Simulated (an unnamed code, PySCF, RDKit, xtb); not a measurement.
# C3H3FSe: which of the isomers drawn lies lowest?

Which of a sample of isomers of C3H3FSe is the most stable in the gas at 298.15 K, and what are its properties? The sample is small against all isomers, and the most stable one of this formula need not be in it.

Plan: many cheap relaxations first (GFN2-xTB), then density-functional screening, relaxation at r2SCAN-D4/def2-SVP, vibrations and a final energy. The numbers are computed, not measured.

4 further runs of the same task are left out: 4 set aside as unsound or not needed.

**1. Possible bonding patterns**

Isomers were drawn by moving bonds and hydrogen atoms under normal valences; this is a sample, not all of them. O–O, O–halogen and N–halogen bonds and N–N–N chains are not drawn. That gives 31 candidates.

c002 CC(F)=C=[Se]; c003 FCC1=C[Se]1; c027 CC#C[Se]F; c058 FC1=C([SeH])C1; c076 FCC#C[SeH]; c084 FC=C=C[SeH]; c089 F[Se]C1=CC1; c116 F/C=C/C=[Se]; c161 C=C(F)C=[Se]; c165 C=C=C(F)[SeH]; c222 CC1=C(F)[Se]1; c299 F/C=C1\C[Se]1; c381 FC1=C[C@@H]1[SeH]; c387 C=CC(F)=[Se]; c413 F[C@@H]1C=C1[SeH]; c417 FC1=CC[Se]1; c439 F[C@@H]1CC1=[Se]; c572 F/C=C\C=[Se]; c579 F[Se]C1C=C1; c599 C#CC[Se]F; c648 FC#CC[SeH]; c684 C=C=C[Se]F; c718 C=C1[Se][C@@H]1F; c758 C[Se]C#CF; c808 FCC=C=[Se]; c860 FC1=C[Se]C1; c882 F/C=C1/C[Se]1; c924 F[C@@H]1C=C[Se]1; c969 FC1([SeH])C=C1; c997 C#C[C@H](F)[SeH]; c998 C#C[Se]CF.

Candidates are built by distance geometry, with a force field where one applies, in up to four conformers (letters a to d). 4 starts with atoms placed at random are added, to find patterns that the rules miss.

**2. First filter: tight binding**

All 44 starts are relaxed the same way. One of them, c579a (drawn by moving bonds, embedded by distance geometry and UFF), in full:

Input file start.xyz:

```xyz
8
c579a
C     -1.335629    -0.010497     0.212705
C     -1.250685     0.410058    -1.115044
C     -2.411908     0.762210    -0.213919
F     -0.106096    -2.375671     0.177105
Se    -1.872035    -1.909423     0.339799
H     -0.651712     0.413471     0.939526
H     -0.771030     0.466403    -2.096574
H     -3.320406     1.300462    -0.054274
```

Run with:

```
xtb start.xyz --gfn 2 --opt
```

Standard output, cut to the lines that bear on the results:

```text
* xtb version 6.7.1
[...]
          :  # basis functions                  29          :
[...]
          :  # electrons                        28          :
[...]
          :  Hamiltonian                  GFN2-xTB          :
[...]
          :  net charge                          0          :
          :  unpaired electrons                  0          :
[...]
   *** convergence criteria satisfied after 12 iterations ***
[...]
   *** GEOMETRY OPTIMIZATION CONVERGED AFTER 19 ITERATIONS ***
[...]
   *** convergence criteria satisfied after 3 iterations ***
[...]
         ::                     SUMMARY                     ::
         :::::::::::::::::::::::::::::::::::::::::::::::::::::
         :: total energy             -15.756608817515 Eh    ::
         :: gradient norm              0.000510099767 Eh/a0 ::
         :: HOMO-LUMO gap              2.641471431517 eV    ::
         ::.................................................::
         :: SCC energy               -15.915629587315 Eh    ::
         :: -> isotropic ES            0.015363577736 Eh    ::
         :: -> anisotropic ES         -0.001930088197 Eh    ::
         :: -> anisotropic XC          0.008863787532 Eh    ::
         :: -> dispersion             -0.004807888919 Eh    ::
         :: repulsion energy           0.159020769800 Eh    ::
         :: add. restraining           0.000000000000 Eh    ::
         :: total charge               0.000000000000 e     ::
         :::::::::::::::::::::::::::::::::::::::::::::::::::::
[...]
        14        2.0000           -0.3736110             -10.1665 (HOMO)
        15                         -0.2765387              -7.5250 (LUMO)
[...]
     #   Z          covCN         q      C6AA      α(0)
     1   6 C        3.848     0.002    20.518     6.443
     2   6 C        2.899    -0.010    28.261     8.716
     3   6 C        2.896    -0.023    28.578     8.765
     4   9 F        0.774    -0.237    11.630     4.028
     5  34 Se       1.767     0.055   233.772    26.644
     6   1 H        0.925     0.046     2.376     2.411
     7   1 H        0.927     0.088     1.896     2.153
     8   1 H        0.927     0.080     1.982     2.202
[...]
     #   Z sym  total        # sym  WBO       # sym  WBO       # sym  WBO
 ---------------------------------------------------------------------------
     1   6 C    3.892 --     5 Se   1.006     6 H    0.951     3 C    0.945
                             2 C    0.942
     2   6 C    3.946 --     3 C    1.973     7 H    0.961     1 C    0.942
     3   6 C    3.949 --     2 C    1.973     8 H    0.961     1 C    0.945
     4   9 F    1.198 --     5 Se   1.161
     5  34 Se   2.296 --     4 F    1.161     1 C    1.006
     6   1 H    0.998 --     1 C    0.951
     7   1 H    0.992 --     2 C    0.961
     8   1 H    0.994 --     3 C    0.961
 ---------------------------------------------------------------------------
[...]
molecular dipole:
                 x           y           z       tot (Debye)
 q only:       -0.640       1.175      -0.059
   full:       -0.717       1.459      -0.057       4.133
molecular quadrupole (traceless):
[...]
          | TOTAL ENERGY              -15.756608817515 Eh   |
          | GRADIENT NORM               0.000510099767 Eh/α |
          | HOMO-LUMO GAP               2.641471431517 eV   |
           -------------------------------------------------
[...]
```

**3. What the search left**

44 of the 44 relaxations converged; 3 ended on a minimum already found. 41 distinct structures remain, the lowest 22 here:

| label | start | SMILES after | spin | energy (kcal/mol) |
| --- | --- | --- | --- | --- |
| c387b | drawn | C=CC(F)=[Se] | singlet | 0.0 |
| c387a | drawn | C=CC(F)=[Se] | singlet | 0.1 |
| c116b | drawn | F/C=C/C=[Se] | singlet | 1.9 |
| c116a | drawn | F/C=C/C=[Se] | singlet | 2.3 |
| c572b | drawn | F/C=C\C=[Se] | singlet | 2.4 |
| c860b | drawn | FC1=C[Se]C1 | singlet | 2.6 |
| c161a | drawn | C=C(F)C=[Se] | singlet | 2.8 |
| c417a | drawn | FC1=CC[Se]1 | singlet | 3.8 |
| c161b | drawn | C=C(F)C=[Se] | singlet | 4.1 |
| c572a | drawn | F/C=C\C=[Se] | singlet | 5.0 |
| c808b | drawn | FCC=C=[Se] | singlet | 6.6 |
| c027a | drawn | CC#C[Se]F | singlet | 6.7 |
| c808a | drawn | FCC=C=[Se] | singlet | 7.4 |
| c002a | drawn | CC(F)=C=[Se] | singlet | 7.5 |
| c924a | drawn | F[C@@H]1C=C[Se]1 | singlet | 7.7 |
| c299a | drawn | F/C=C1\C[Se]1 | singlet | 7.9 |
| c882a | drawn | F/C=C1/C[Se]1 | singlet | 8.6 |
| c718a | drawn | C=C1[Se][C@@H]1F | singlet | 8.9 |
| c439a | drawn | F[C@@H]1CC1=[Se] | singlet | 11.1 |
| c684a | drawn | C=C=C[Se]F | singlet | 13.1 |
| c599b | drawn | C#CC[Se]F | singlet | 13.3 |
| c599a | drawn | C#CC[Se]F | singlet | 13.3 |

**4. Second filter: single points**

A choice of the minima (the low ones first, few conformers of a pattern, up to a cap) and the lowest that fell apart get a single point at r2SCAN-D4/def2-SVP on the tight-binding geometry, and one at HF/STO-3G for comparison. The lowest singlets are also tried as triplets at the same geometry (label ending in t). Within 30 kcal/mol but not screened, among others: c808a, c002a, c924a, c299a, c882a, c718a, c439a, c684a, c599b, c599a and 10 more. The first, c387b:

Input file input.yaml:

```yaml
basis:
  gaussian:
    orbitals: def2-SVP
crystal:
  periodic: [false, false, false]
  atoms:
    - {symbol: C, position_ang: [0.558941, -0.083216, -0.117800]}
    - {symbol: C, position_ang: [-0.671795, 0.247804, 0.284256]}
    - {symbol: C, position_ang: [-1.867653, -0.237963, -0.334830]}
    - {symbol: F, position_ang: [-1.686945, -1.065206, -1.370596]}
    - {symbol: Se, position_ang: [-3.516783, 0.160596, 0.149113]}
    - {symbol: H, position_ang: [0.718160, -0.750888, -0.948976]}
    - {symbol: H, position_ang: [1.434099, 0.303859, 0.373416]}
    - {symbol: H, position_ang: [-0.836817, 0.915944, 1.117372]}
hamiltonian:
  xc: {name: r2SCAN}
  dispersion: d4
scf:
  lower_state_search: off
```

Run with:

```
dft run input.yaml --threads 2 --pin off --max-ram 4350MiB --events-out events.jsonl --progress --plain --runs-dir runs
```

Standard output, cut to the lines that bear on the results:

```text
Warning: RAYON_NUM_THREADS=2 ignored (pool sized by the plan → 2); use --threads N
Functional definition: r2SCAN
  name "r2SCAN"
[...]
1142 factors; their error is unknown
[...]
mean field -71209.49386775 eV, -2616.9006321113 hartree, gradient 5.3e-6 eV, S^2 0.000000; 0 other end points of the search recorded, 0 dependent functions left out
reference -71209.49387548 eV, -2616.9006323955 hartree; 32, 32 occupied and 71, 71 virtual orbitals, 1142 factors
Total energy: -71209.53602198 eV, -2616.9021812505 hartree
Checks for a lower state left out: stability, starts, cluster_reference, orbital_swaps, neighbouring_geometries, increment
```

Wall time 2.7 s (2 threads of Intel Xeon at 2.50GHz (Skylake/Cascade Lake), shared host); peak memory 0.14 GiB.

Relative energies in kcal/mol, each column from its lowest structure that stays in one piece:

| label | SMILES | spin | GFN2-xTB | HF/STO-3G | r2SCAN-D4/def2-SVP |
| --- | --- | --- | --- | --- | --- |
| c387b | C=CC(F)=[Se] | singlet | 0.0 | 15.7 | 0.0 |
| c387a | C=CC(F)=[Se] | singlet | 0.1 | 15.5 | 2.1 |
| c572b | F/C=C\C=[Se] | singlet | 2.4 | 22.9 | 4.5 |
| c116b | F/C=C/C=[Se] | singlet | 1.9 | 22.8 | 4.7 |
| c161b | C=C(F)C=[Se] | singlet | 4.1 | 25.0 | 5.8 |
| c116a | F/C=C/C=[Se] | singlet | 2.3 | 23.0 | 6.8 |
| c161a | C=C(F)C=[Se] | singlet | 2.8 | 25.0 | 7.6 |
| c572a | F/C=C\C=[Se] | singlet | 5.0 | 24.4 | 9.1 |
| c860b | FC1=C[Se]C1 | singlet | 2.6 | 1.2 | 9.6 |
| c417a | FC1=CC[Se]1 | singlet | 3.8 | 0.0 | 10.0 |
| c808b | FCC=C=[Se] | singlet | 6.6 | 24.2 | 14.4 |
| c572bt | F/C=C\C=[Se] | triplet | – | – | 34.8 |
| c027a | CC#C[Se]F | singlet | 6.7 | 39.5 | 36.2 |
| c387bt | C=CC(F)=[Se] | triplet | – | – | 42.0 |
| c029 | [CH]F.[C]1C[Se]1 | singlet | 144.0 | 170.0 | 151.8 |

Measured from c387b, GFN2-xTB misplaces c027a by 30 kcal/mol against r2SCAN-D4/def2-SVP, so minima dropped on its energies alone could hide the lowest isomer.

**5. Relaxing the best candidates**

5 candidates are relaxed at r2SCAN-D4/def2-SVP (chosen among the lowest in one piece). The first, c387b:

input.yaml: that of step 4 with these lines changed.

```diff
@@ -1,4 +1 @@
-basis:
-  gaussian:
-    orbitals: def2-SVP
 crystal:
@@ -14,4 +11,7 @@
     - {symbol: H, position_ang: [-0.836817, 0.915944, 1.117372]}
+basis:
+  gaussian:
+    orbitals: def2-SVP
 hamiltonian:
-  xc: {name: r2SCAN}
+  xc: r2scan
   dispersion: d4
@@ -19 +19,3 @@
   lower_state_search: off
+relax:
+  f_tol: 0.003
```

Run with:

```
dft run input.yaml --threads 2 --pin off --max-ram 4350MiB --events-out events.jsonl --progress --plain --runs-dir runs
```

Standard output, cut to the lines that bear on the results:

```text
Warning: RAYON_NUM_THREADS=2 ignored (pool sized by the plan → 2); use --threads N
[...]
Functional definition: r2SCAN
  name "r2SCAN"
[...]
1142 factors; their error is unknown
[...]
mean field -71209.49386715 eV, -2616.9006320892 hartree, gradient 3.2e-6 eV, S^2 0.000000; 0 other end points of the search recorded, 0 dependent functions left out
[...]
reference -71209.49387488 eV, -2616.9006323735 hartree; 32, 32 occupied and 71, 71 virtual orbitals, 1142 factors
relax step   1: F+E_penalty+E_count = -71209.53601364 eV  Δ(F+E_penalty+E_count) = +0.000e0 eV  max|allowed force component| = 6.992e-1 eV/Å  Δτ_max = 0.0000 Å  (19 SCF iters, accepted)
[...]
relax step   6: F+E_penalty+E_count = -71209.57055255 eV  Δ(F+E_penalty+E_count) = -4.024e-5 eV  max|allowed force component| = 7.856e-3 eV/Å  Δτ_max = 0.0028 Å  (25 SCF iters, accepted)
[...]
Total energy: -71209.57056375 eV, -2616.9034506371 hartree
Atom 0 at     0.559880    -0.088614    -0.124820 Å, force     0.002243    -0.001064    -0.000934 eV/Å
Atom 1 at    -0.675954     0.254355     0.292344 Å, force    -0.001358     0.001327     0.001376 eV/Å
Atom 2 at    -1.885491    -0.237884    -0.335048 Å, force    -0.001864     0.000255     0.000860 eV/Å
Atom 3 at    -1.648757    -1.060756    -1.361993 Å, force     0.000623     0.000038    -0.000002 eV/Å
Atom 4 at    -3.543057     0.154927     0.140216 Å, force     0.001674    -0.000116    -0.000167 eV/Å
Atom 5 at     0.703570    -0.766181    -0.970715 Å, force     0.000345     0.000008    -0.000536 eV/Å
Atom 6 at     1.449359     0.304024     0.374645 Å, force    -0.000538    -0.000321    -0.000053 eV/Å
Atom 7 at    -0.828342     0.931059     1.137326 Å, force    -0.001126    -0.000127    -0.000543 eV/Å
Dipole moment:     0.570100     0.082402     0.108579 e Å
Checks for a lower state left out: stability, starts, cluster_reference, orbital_swaps, neighbouring_geometries, increment
```

Wall time 36 s (2 threads of Intel Xeon at 2.50GHz (Skylake/Cascade Lake), shared host); peak memory 0.15 GiB.

Energy change by step (eV): 0.0000, -0.0315, -0.0342, -0.0326, -0.0345, -0.0345, -0.0345.

After the run. Bond lengths: C1–C2 1.349 Å, C2–C3 1.449 Å, C3–F4 1.337 Å, C3–Se5 1.769 Å, C1–H6 1.093 Å, C1–H7 1.093 Å, C2–H8 1.093 Å. Angles: C1–C2–C3 123.0°, C2–C3–F4 113.2°, C2–C3–Se5 126.2°, F4–C3–Se5 120.6°, C1–C2–H8 121.6°, C3–C2–H8 115.4°, C2–C1–H6 121.2°, C2–C1–H7 120.9°, H6–C1–H7 118.0°.

**6. After refinement**

| label | spin | r2SCAN-D4/def2-SVP (kcal/mol) | r2SCAN-D4/def2-SVP, relaxed (kcal/mol) | time |
| --- | --- | --- | --- | --- |
| c387b | singlet | 0.0 | 0.0 | 36 s |
| c387a | singlet | 2.1 | 1.9 | 34 s |
| c572b | singlet | 4.5 | 4.8 | 37 s |
| c116b | singlet | 4.7 | 4.8 | 39 s |
| c161b | singlet | 5.8 | 5.8 | 36 s |

c387b: Bond lengths: C1–C2 1.349 Å, C2–C3 1.449 Å, C3–F4 1.337 Å, C3–Se5 1.769 Å, C1–H6 1.093 Å, C1–H7 1.093 Å, C2–H8 1.093 Å. Angles: C1–C2–C3 123.0°, C2–C3–F4 113.2°, C2–C3–Se5 126.2°, F4–C3–Se5 120.6°, C1–C2–H8 121.6°, C3–C2–H8 115.4°, C2–C1–H6 121.2°, C2–C1–H7 120.9°, H6–C1–H7 118.0°.

c387a: Bond lengths: C1–C2 1.345 Å, C2–C3 1.456 Å, C3–F4 1.338 Å, C3–Se5 1.769 Å, C1–H6 1.095 Å, C1–H7 1.093 Å, C2–H8 1.097 Å. Angles: C1–C2–C3 124.8°, C2–C3–F4 110.3°, C2–C3–Se5 129.6°, F4–C3–Se5 120.1°, C1–C2–H8 120.7°, C3–C2–H8 114.5°, C2–C1–H6 120.6°, C2–C1–H7 120.7°, H6–C1–H7 118.7°.

c572b: Bond lengths: C1–C2 1.353 Å, C2–C3 1.431 Å, C1–F4 1.326 Å, C3–Se5 1.777 Å, C1–H6 1.095 Å, C2–H7 1.094 Å, C3–H8 1.100 Å. Angles: C1–C2–C3 123.5°, C2–C1–F4 122.2°, C2–C3–Se5 124.8°, C1–C2–H7 117.4°, C3–C2–H7 119.2°, C2–C1–H6 125.0°, F4–C1–H6 112.8°, C2–C3–H8 115.8°, Se5–C3–H8 119.4°.

c116b: Bond lengths: C1–C2 1.352 Å, C2–C3 1.430 Å, C1–F4 1.322 Å, C3–Se5 1.777 Å, C1–H6 1.097 Å, C2–H7 1.095 Å, C3–H8 1.102 Å. Angles: C1–C2–C3 120.7°, C2–C1–F4 121.9°, C2–C3–Se5 125.3°, C1–C2–H7 119.6°, C3–C2–H7 119.8°, C2–C1–H6 125.0°, F4–C1–H6 113.1°, C2–C3–H8 115.7°, Se5–C3–H8 119.0°.

**7. Are they minima? Harmonic frequencies**

The lowest few in one piece go on as finalists (c161b drops out). Harmonic vibrations at r2SCAN-D4/def2-SVP test each finalist and give the zero-point energy and the thermal terms. The first, c387b:

Input file input.yaml:

```yaml
crystal:
  periodic: [false, false, false]
  atoms:
    - symbol: C
      position_ang: [0.559880, -0.088614, -0.124820]
    - symbol: C
      position_ang: [-0.675954, 0.254355, 0.292344]
    - symbol: C
      position_ang: [-1.885491, -0.237884, -0.335048]
    - symbol: F
      position_ang: [-1.648757, -1.060756, -1.361993]
    - symbol: Se
      position_ang: [-3.543057, 0.154927, 0.140216]
    - symbol: H
      position_ang: [0.703570, -0.766181, -0.970715]
    - symbol: H
      position_ang: [1.449359, 0.304024, 0.374645]
    - symbol: H
      position_ang: [-0.828342, 0.931059, 1.137326]
basis:
  gaussian: {orbitals: def2-SVP}
scf: {lower_state_search: off}
phonons: {}
hamiltonian: {xc: {name: r2SCAN}, dispersion: d4}
```

Run with:

```
dft run input.yaml --threads 2 --pin off --max-ram 4350MiB --events-out events.jsonl --progress --plain --runs-dir runs
```

Standard output, cut to the lines that bear on the results:

```text
Warning: RAYON_NUM_THREADS=2 ignored (pool sized by the plan → 2); use --threads N
Functional definition: r2SCAN
  name "r2SCAN"
[...]
1142 factors; their error is unknown
[...]
mean field -71209.52850394 eV, -2616.9019049679 hartree, gradient 3.2e-6 eV, S^2 0.000000; 0 other end points of the search recorded, 0 dependent functions left out
[...]
reference -71209.52851174 eV, -2616.9019052543 hartree; 32, 32 occupied and 71, 71 virtual orbitals, 1142 factors
[...]
1142 factors; their error is unknown
mean field -71209.52827294 eV, -2616.9018964788 hartree, gradient 2.9e-6 eV, S^2 0.000000; 0 other end points of the search recorded, 0 dependent functions left out
[...]
reference -71209.52828074 eV, -2616.9018967652 hartree; 32, 32 occupied and 71, 71 virtual orbitals, 1142 factors
[...]
1142 factors; their error is unknown
[...]
Atom 1 at    -0.675954     0.254355     0.292344 Å, force    -0.001316     0.001300     0.001350 eV/Å
Atom 2 at    -1.885491    -0.237884    -0.335048 Å, force    -0.001847     0.000317     0.000930 eV/Å
Atom 3 at    -1.648757    -1.060756    -1.361993 Å, force     0.000549    -0.000014    -0.000066 eV/Å
Atom 4 at    -3.543057     0.154927     0.140216 Å, force     0.001693    -0.000134    -0.000187 eV/Å
Atom 5 at     0.703570    -0.766181    -0.970715 Å, force     0.000355    -0.000011    -0.000560 eV/Å
Atom 6 at     1.449359     0.304024     0.374645 Å, force    -0.000568    -0.000331    -0.000068 eV/Å
Atom 7 at    -0.828342     0.931059     1.137326 Å, force    -0.001129    -0.000135    -0.000554 eV/Å
Dipole moment:     0.570102     0.082401     0.108578 e Å
Vibrations: 124.36 244.71 378.96 416.71 458.06 720.80 724.12 960.04 1015.72 1025.60 1153.85 1258.16 1301.61 1420.28 1648.87 3157.99 3207.77 3270.05 cm⁻¹, zero-point energy 1.394056 eV
Checks for a lower state left out: stability, starts, cluster_reference, orbital_swaps, neighbouring_geometries, increment
```

Run time: 2.8 min. Hardware: 2 threads of Intel Xeon at 2.50GHz (Skylake/Cascade Lake), shared host; peak memory 0.15 GiB.

**8. Thermal terms of the finalists**

At 298.15 K and 1 atm, ideal gas, rigid rotor and harmonic oscillator:

| label | SMILES | spin | point group | lowest mode (cm⁻¹) | zero-point (kcal/mol) | G − E (kcal/mol) |
| --- | --- | --- | --- | --- | --- | --- |
| c387b | C=CC(F)=[Se] | singlet | Cs | 124 | 32.1 | 13.3 |
| c387a | C=CC(F)=[Se] | singlet | Cs | 116 | 31.9 | 13.0 |
| c572b | F/C=C\C=[Se] | singlet | Cs | 129 | 32.3 | 13.4 |
| c116b | F/C=C/C=[Se] | singlet | Cs | 129 | 32.2 | 13.2 |

**9. Last filter: a higher level**

Each finalist gets a single point at CCSD(T)/def2-SVP + MP2/def2-TZVPP - MP2/def2-SVP.

c387b, CCSD(T)/def2-SVP:

input.yaml: that of step 7 with these lines changed.

```diff
@@ -21,4 +21,2 @@
   gaussian: {orbitals: def2-SVP}
-scf: {lower_state_search: off}
-phonons: {}
-hamiltonian: {xc: {name: r2SCAN}, dispersion: d4}
+correlation: {method: ccsd_t, frozen_orbitals: {Se: 9, H: 0, F: 1, C: 1}}
```

Run with:

```
dft run input.yaml --threads 2 --pin off --max-ram 4350MiB --events-out events.jsonl --progress --plain --runs-dir runs
```

Standard output, cut to the lines that bear on the results:

```text
Warning: RAYON_NUM_THREADS=2 ignored (pool sized by the plan → 2); use --threads N
Functional definition: HF
  name "HF"
[...]
1033 factors; integrals over basis functions are off by at most 1.3e-3 eV
[...]
mean field -71133.66872293 eV, -2614.1141094351 hartree, gradient 7.3e-7 eV, S^2 0.000000; 1 other end points of the search recorded, 0 dependent functions left out; unrestricted orbitals would lower it
13 core orbitals not correlated: weight in the atoms' cores, before any rotation towards them, 1.000 or more for the frozen orbitals, at most 0.000 for the correlated occupied ones
reference -71133.66872293 eV, -2614.1141094351 hartree; 19, 19 occupied and 71, 71 virtual orbitals, 1033 factors
second order -22.03778482 eV of doubles, -0.00000000 eV of singles
cycle   1  -21.91877461 eV  change    1.2e-1 eV  update   1.3e-1
[...]
cycle  10  -22.71896967 eV  change    8.1e-6 eV  update   3.3e-5
perturbative correction -0.82840501 eV, -0.0304433224 hartree
Total energy: -71157.21609760 eV, -2614.9794594934 hartree
```

Wall time 28 s (2 threads of Intel Xeon at 2.50GHz (Skylake/Cascade Lake), shared host); peak memory 0.48 GiB.

**10. c387b at MP2/def2-TZVPP**

Input file input.yaml:

```yaml
crystal:
  periodic: [false, false, false]
  atoms:
    - {symbol: C, position_ang: [0.559880, -0.088614, -0.124820]}
    - {symbol: C, position_ang: [-0.675954, 0.254355, 0.292344]}
    - {symbol: C, position_ang: [-1.885491, -0.237884, -0.335048]}
    - {symbol: F, position_ang: [-1.648757, -1.060756, -1.361993]}
    - {symbol: Se, position_ang: [-3.543057, 0.154927, 0.140216]}
    - {symbol: H, position_ang: [0.703570, -0.766181, -0.970715]}
    - {symbol: H, position_ang: [1.449359, 0.304024, 0.374645]}
    - {symbol: H, position_ang: [-0.828342, 0.931059, 1.137326]}
basis:
  gaussian:
    orbitals: def2-TZVPP
correlation:
  method: mp2
  frozen_orbitals: {Se: 9, H: 0, F: 1, C: 1}
```

Run with:

```
dft run input.yaml --threads 2 --pin off --max-ram 4350MiB --events-out events.jsonl --progress --plain --runs-dir runs
```

Standard output:

```text
Warning: RAYON_NUM_THREADS=2 ignored (pool sized by the plan → 2); use --threads N
Functional definition: HF
  name "HF"
  exchange = exact_x
  correlation = 0
1357 factors; integrals over basis functions are off by at most 7.9e-4 eV
mean field evaluation 1: about -71145.8306 eV, gradient 3.1e1 eV
mean field evaluation 2: about -71146.0765 eV, gradient 3.1e1 eV
mean field evaluation 4: about -71148.6446 eV, gradient 4.7e0 eV
mean field evaluation 8: about -71148.7197 eV, gradient 3.7e-1 eV
mean field evaluation 16: about -71148.7216 eV, gradient 2.2e-6 eV
mean field -71148.72162139 eV, -2614.6672932505 hartree, gradient 2.2e-6 eV, S^2 0.000000; 1 other end points of the search recorded, 0 dependent functions left out; unrestricted orbitals would lower it
13 core orbitals not correlated: weight in the atoms' cores, before any rotation towards them, 1.000 or more for the frozen orbitals, at most 0.000 for the correlated occupied ones
reference -71148.72162139 eV, -2614.6672932505 hartree; 19, 19 occupied and 182, 182 virtual orbitals, 1357 factors
second order -26.96294192 eV of doubles, -0.00000000 eV of singles
Total energy: -71175.68456331 eV, -2615.6581630899 hartree
```

It took 19 s on 2 threads of Intel Xeon at 2.50GHz (Skylake/Cascade Lake), shared host; peak memory 0.57 GiB.

(Continued in part 2 of 2.)
